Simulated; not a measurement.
# A workflow on LiH (SMILES [LiH]), part 2 of 3

The steps go on from the part before.

**6. Overview of the runs**

```
run                                                                                       level  walk f tol  accuracy  number of roots  frozen core orbitals  partner          energy (Eh)  wall time
  1    MP2/def2-TZVP (density fitting with def2-universal-jkfit, cc-pVDZ-rifit for correlation)       0.002    medium                –                     0     base            -8.036547      2.3 s
  2    MP2/def2-TZVP (density fitting with def2-universal-jkfit, cc-pVDZ-rifit for correlation)           –    medium                –                     0     base            -8.036547     0.46 s
  3   MP2/def2-TZVP (density fitting with def2-universal-jkfit, def2-SVP-rifit for correlation)       0.002    medium                –                     0     base            -8.034150     0.16 s
  4   MP2/def2-TZVP (density fitting with def2-universal-jkfit, def2-SVP-rifit for correlation)           –    medium                –                     0     base            -8.034150     0.52 s
  5  MP2/def2-TZVP (density fitting with def2-universal-jkfit, def2-TZVP-rifit for correlation)       0.002    medium                –                     0     base            -8.036605     0.18 s
  6  MP2/def2-TZVP (density fitting with def2-universal-jkfit, def2-TZVP-rifit for correlation)           –    medium                –                     0     base            -8.036605     0.52 s
  7    MP2/def2-TZVP (density fitting with def2-universal-jkfit, cc-pVTZ-rifit for correlation)       0.002    medium                –                     0     base            -8.036574     0.18 s
  8    MP2/def2-TZVP (density fitting with def2-universal-jkfit, cc-pVTZ-rifit for correlation)           –    medium                –                     0     base            -8.036574      0.5 s
  9    MP2/def2-TZVP (density fitting with def2-universal-jkfit, cc-pVQZ-rifit for correlation)       0.002    medium                –                     0     base            -8.036645     0.18 s
 10    MP2/def2-TZVP (density fitting with def2-universal-jkfit, cc-pVQZ-rifit for correlation)           –    medium                –                     0     base            -8.036645      0.6 s
 11    MP2/def2-TZVP (density fitting with def2-universal-jkfit, cc-pV5Z-rifit for correlation)       0.002    medium                –                     0     base            -8.036648      0.2 s
 12    MP2/def2-TZVP (density fitting with def2-universal-jkfit, cc-pV5Z-rifit for correlation)           –    medium                –                     0     base            -8.036648     0.62 s
 13                                                                               MP2/def2-TZVP       0.002      high                –                     0     base            -8.036684      0.3 s
 14                                                                               MP2/def2-TZVP           –      high                –                     0     base            -8.036684     0.93 s
 15                                   B3LYP/cc-pVTZ (density fitting with def2-universal-jkfit)           –    medium                –                     –     base            -8.087155     0.24 s
 16                                  UB3LYP/cc-pVTZ (density fitting with def2-universal-jkfit)           –    medium                –                     –  triplet            -7.965024      2.5 s
 17                                                                               B3LYP/cc-pVTZ           –    medium                –                     –     base            -8.087142     0.26 s
 18                                                                              UB3LYP/cc-pVTZ           –    medium                –                     –  triplet            -7.965014     0.44 s
 19                                                                               B3LYP/cc-pVTZ           –      high                –                     –     base            -8.087142     0.64 s
 20                                                                              UB3LYP/cc-pVTZ           –      high                –                     –  triplet            -7.965013      1.1 s
 21                                                           CAM-B3LYP/cc-pVTZ (xc omega 0.05)           –    medium                –                     –     base            -8.080317     0.28 s
 22                                                          UCAM-B3LYP/cc-pVTZ (xc omega 0.05)           –    medium                –                     –  triplet            -7.958739     0.56 s
 23                                                            CAM-B3LYP/cc-pVTZ (xc omega 0.1)           –    medium                –                     –     base            -8.071714     0.28 s
 24                                                           UCAM-B3LYP/cc-pVTZ (xc omega 0.1)           –    medium                –                     –  triplet            -7.950696     0.56 s
 25                                                           CAM-B3LYP/cc-pVTZ (xc omega 0.15)           –    medium                –                     –     base            -8.067006      0.3 s
 26                                                          UCAM-B3LYP/cc-pVTZ (xc omega 0.15)           –    medium                –                     –  triplet            -7.945821     0.56 s
 27                                                            CAM-B3LYP/cc-pVTZ (xc omega 0.2)           –    medium                –                     –     base            -8.064524     0.32 s
 28                                                           UCAM-B3LYP/cc-pVTZ (xc omega 0.2)           –    medium                –                     –  triplet            -7.942796     0.56 s
 29                                                            CAM-B3LYP/cc-pVTZ (xc omega 0.3)           –    medium                –                     –     base            -8.063014      0.3 s
 30                                                           UCAM-B3LYP/cc-pVTZ (xc omega 0.3)           –    medium                –                     –  triplet            -7.940275     0.54 s
 31                                                            CAM-B3LYP/cc-pVTZ (xc omega 0.4)           –    medium                –                     –     base            -8.063862     0.32 s
 32                                                           UCAM-B3LYP/cc-pVTZ (xc omega 0.4)           –    medium                –                     –  triplet            -7.940793     0.56 s
 33                                                            CAM-B3LYP/cc-pVTZ (xc omega 0.5)           –    medium                –                     –     base            -8.065961      0.3 s
 34                                                           UCAM-B3LYP/cc-pVTZ (xc omega 0.5)           –    medium                –                     –  triplet            -7.943060      0.6 s
 35                                                            CAM-B3LYP/cc-pVTZ (xc omega 0.7)           –    medium                –                     –     base            -8.071931      0.3 s
 36                                                           UCAM-B3LYP/cc-pVTZ (xc omega 0.7)           –    medium                –                     –  triplet            -7.949783     0.56 s
 37                                                              CAM-B3LYP/cc-pVTZ (xc omega 1)           –    medium                –                     –     base            -8.081299      0.3 s
 38                                                             UCAM-B3LYP/cc-pVTZ (xc omega 1)           –    medium                –                     –  triplet            -7.959959     0.56 s
 39                                                                             MP2/cc-pV(D+d)Z           –    medium                –                     0     base            -8.006484     0.06 s
 40                                                                             UHF/cc-pV(D+d)Z           –    medium                –                     –    atoms            -0.499278     0.04 s
 41                                                                            UMP2/cc-pV(D+d)Z           –    medium                –                     0    atoms            -7.432612     0.04 s
 42                                                                             MP2/cc-pV(T+d)Z           –    medium                –                     0     base            -8.025953      0.1 s
 43                                                                             UHF/cc-pV(T+d)Z           –    medium                –                     –    atoms            -0.499810     0.04 s
 44                                                                            UMP2/cc-pV(T+d)Z           –    medium                –                     0    atoms            -7.443887     0.08 s
 45                                                                             MP2/cc-pV(Q+d)Z           –    medium                –                     0     base            -8.032295      0.3 s
 46                                                                             UHF/cc-pV(Q+d)Z           –    medium                –                     –    atoms            -0.499946     0.04 s
 47                                                                            UMP2/cc-pV(Q+d)Z           –    medium                –                     0    atoms            -7.447359     0.18 s
 48                                                                             MP2/cc-pV(5+d)Z           –    medium                –                     0     base            -8.039530      1.6 s
 49                                                                             UHF/cc-pV(5+d)Z           –    medium                –                     –    atoms            -0.499995     0.06 s
 50                                                                            UMP2/cc-pV(5+d)Z           –    medium                –                     0    atoms            -7.453165     0.74 s
 51                                                                    revPBE0/cc-pVDZ (xc a 0)           –    medium                –                     –     base            -8.071166     0.16 s
 52                                                                  revPBE0/cc-pVDZ (xc a 0.1)           –    medium                –                     –     base            -8.070637     0.18 s
 53                                                                  revPBE0/cc-pVDZ (xc a 0.2)           –    medium                –                     –     base            -8.070193     0.18 s
 54                                                                  revPBE0/cc-pVDZ (xc a 0.3)           –    medium                –                     –     base            -8.069827      0.2 s
 55                                                                  revPBE0/cc-pVDZ (xc a 0.4)           –    medium                –                     –     base            -8.069534     0.18 s
 56                                                                  revPBE0/cc-pVDZ (xc a 0.5)           –    medium                –                     –     base            -8.069310     0.18 s
 57                                                                  revPBE0/cc-pVDZ (xc a 0.6)           –    medium                –                     –     base            -8.069149     0.18 s
 58                                                                  revPBE0/cc-pVDZ (xc a 0.8)           –    medium                –                     –     base            -8.069004     0.18 s
 59                                                                    revPBE0/cc-pVDZ (xc a 1)           –    medium                –                     –     base            -8.069071     0.18 s
 60                                                                           B3LYP/cc-pV(D+d)Z           –    medium                –                     –     base            -8.083634     0.16 s
 61                                                                          UB3LYP/cc-pV(D+d)Z           –    medium                –                     –    anion            -8.091721     0.56 s
 62                                                                           B3LYP/cc-pV(T+d)Z           –    medium                –                     –     base            -8.087142     0.28 s
 63                                                                          UB3LYP/cc-pV(T+d)Z           –    medium                –                     –    anion            -8.096446        1 s
 64                                                                           B3LYP/cc-pV(Q+d)Z           –    medium                –                     –     base            -8.087981     0.38 s
 65                                                                          UB3LYP/cc-pV(Q+d)Z           –    medium                –                     –    anion            -8.099699      1.7 s
 66                                                                           B3LYP/cc-pV(5+d)Z           –    medium                –                     –     base            -8.088686     0.76 s
 67                                                                          UB3LYP/cc-pV(5+d)Z           –    medium                –                     –    anion            -8.101222      4.2 s
 68                                                                         CASSCF(4,4)/cc-pVTZ           –    medium                1                     –     base            -8.015473     0.42 s
 69                                                     CASSCF(4,4)/cc-pVTZ (2 states averaged)           –    medium                2                     –     base  -7.944692 (average)      0.3 s
 70                                                     CASSCF(4,4)/cc-pVTZ (3 states averaged)           –    medium                3                     –     base  -7.894825 (average)     0.22 s
 71                                                     CASSCF(4,4)/cc-pVTZ (4 states averaged)           –    medium                4                     –     base  -7.778383 (average)     0.24 s
 72                                                     CASSCF(4,4)/cc-pVTZ (6 states averaged)           –    medium                6                     –     base  -7.646938 (average)     0.26 s
 73                                                     CASSCF(4,4)/cc-pVTZ (8 states averaged)           –    medium                8                     –     base  -7.180278 (average)     0.28 s
 74                                                                      SC-NEVPT2(4,4)/cc-pVDZ           –    medium                1             see input     base            -8.010599     0.18 s
 75                                                  SC-NEVPT2(4,4)/cc-pVDZ (2 states averaged)           –    medium                2             see input     base  -7.947309 (average)     0.14 s
 76                                                  SC-NEVPT2(4,4)/cc-pVDZ (3 states averaged)           –    medium                3             see input     base  -7.908887 (average)     0.12 s
 77                                                  SC-NEVPT2(4,4)/cc-pVDZ (4 states averaged)           –    medium                4             see input     base  -7.792874 (average)     0.14 s
 78                                                  SC-NEVPT2(4,4)/cc-pVDZ (6 states averaged)           –    medium                6             see input     base  -7.660872 (average)     0.14 s
 79                                                  SC-NEVPT2(4,4)/cc-pVDZ (8 states averaged)           –    medium                8             see input     base  -7.196658 (average)     0.18 s
 80                                                                                     HF/pc-0           –    medium                –                     –     base            -7.962468     0.04 s
 81                                                                                    UHF/pc-0           –    medium                –                     –    atoms            -0.496355     0.04 s
 82                                                                                    UHF/pc-0           –    medium                –                     –    atoms            -7.416254     0.04 s
 83                                                                                     HF/pc-1           –    medium                –                     –     base            -7.979471     0.06 s
 84                                                                                    UHF/pc-1           –    medium                –                     –    atoms            -0.498590     0.04 s
 85                                                                                    UHF/pc-1           –    medium                –                     –    atoms            -7.427546     0.04 s
 86                                                                                     HF/pc-2           –    medium                –                     –     base            -7.984809     0.06 s
 87                                                                                    UHF/pc-2           –    medium                –                     –    atoms            -0.499878     0.04 s
 88                                                                                    UHF/pc-2           –    medium                –                     –    atoms            -7.430787     0.04 s
 89                                                                                     HF/pc-3           –    medium                –                     –     base            -7.986745     0.08 s
 90                                                                                    UHF/pc-3           –    medium                –                     –    atoms            -0.499997     0.04 s
 91                                                                                    UHF/pc-3           –    medium                –                     –    atoms            -7.432090     0.06 s
 92                                                                                     HF/pc-4           –    medium                –                     –     base            -7.987278     0.22 s
 93                                                                                    UHF/pc-4           –    medium                –                     –    atoms            -0.500000     0.06 s
 94                                                                                    UHF/pc-4           –    medium                –                     –    atoms            -7.432667     0.08 s
 95                                                          B3LYP/6-31G* (spherical functions)         0.3    medium                –                     –     base            -8.081649      0.2 s
 96                                                          B3LYP/6-31G* (spherical functions)         0.1    medium                –                     –     base            -8.081873      0.5 s
 97                                                          B3LYP/6-31G* (spherical functions)        0.03    medium                –                     –     base            -8.081881     0.64 s
 98                                                          B3LYP/6-31G* (spherical functions)        0.01    medium                –                     –     base            -8.081881     0.64 s
 99                                                          B3LYP/6-31G* (spherical functions)       0.003    medium                –                     –     base            -8.081881     0.64 s
100                                                          B3LYP/6-31G* (spherical functions)       0.001    medium                –                     –     base            -8.081881     0.78 s
101                                                          B3LYP/6-31G* (spherical functions)      0.0003    medium                –                     –     base            -8.081881     0.78 s
102                                                                           RPA@PBE/def2-TZVP           –    medium                –                     1     base            -8.034683      0.2 s
103                                                                           RPA@PBE/def2-TZVP           –    medium                –                     1  triplet            -7.929669        1 s
104                                                                           RPA@PBE/def2-TZVP           –    medium                –                     0     base            -8.101448      0.2 s
105                                                                           RPA@PBE/def2-TZVP           –    medium                –                     0  triplet            -7.996383        1 s
106                                                                           RPA@PBE/def2-TZVP           –    medium                –                     0     base            -8.101448      0.2 s
107                                                                           RPA@PBE/def2-TZVP           –    medium                –                     0  triplet            -7.996383        1 s
108                                                                             RPA@PBE/cc-pVTZ           –    medium                –                     1     base            -8.053499     0.34 s
109                                                                             RPA@PBE/cc-pVTZ           –    medium                –                     1  triplet            -7.942747      1.8 s
110                                                                             RPA@PBE/cc-pVTZ           –    medium                –                     0     base            -8.080199     0.34 s
111                                                                             RPA@PBE/cc-pVTZ           –    medium                –                     0  triplet            -7.969427      1.8 s
112                                                                             RPA@PBE/cc-pVTZ           –    medium                –                     0     base            -8.080199     0.34 s
113                                                                             RPA@PBE/cc-pVTZ           –    medium                –                     0  triplet            -7.969427      1.8 s
```

Convergence of the total energy of singlet LiH with the basis set, against the last point:

```
  basis set  from the last (mEh)  wall time
cc-pV(D+d)Z              +33.046     0.06 s
cc-pV(T+d)Z              +13.577      0.1 s
cc-pV(Q+d)Z               +7.235      0.3 s
cc-pV(5+d)Z               +0.000      1.6 s
```

Convergence of the total energy of singlet LiH with the basis set, against the last point:

```
basis set  from the last (mEh)  wall time
     pc-0              +24.810     0.04 s
     pc-1               +7.807     0.06 s
     pc-2               +2.468     0.06 s
     pc-3               +0.533     0.08 s
     pc-4               +0.000     0.22 s
```

[end of part 2 of 3]

Timing: 113 timed runs behind this took 0.04 to 4.2 s of wall time each (median 0.28 s), on one thread of Intel Xeon Platinum 8488C (Sapphire Rapids). Launch command of the longest: `dft run in.yaml --threads 1 --pin off --max-ram 3480MiB --events-out events.jsonl --progress --plain --runs-dir runs`. The hosts were shared, so the times are rough. The program was a development build.
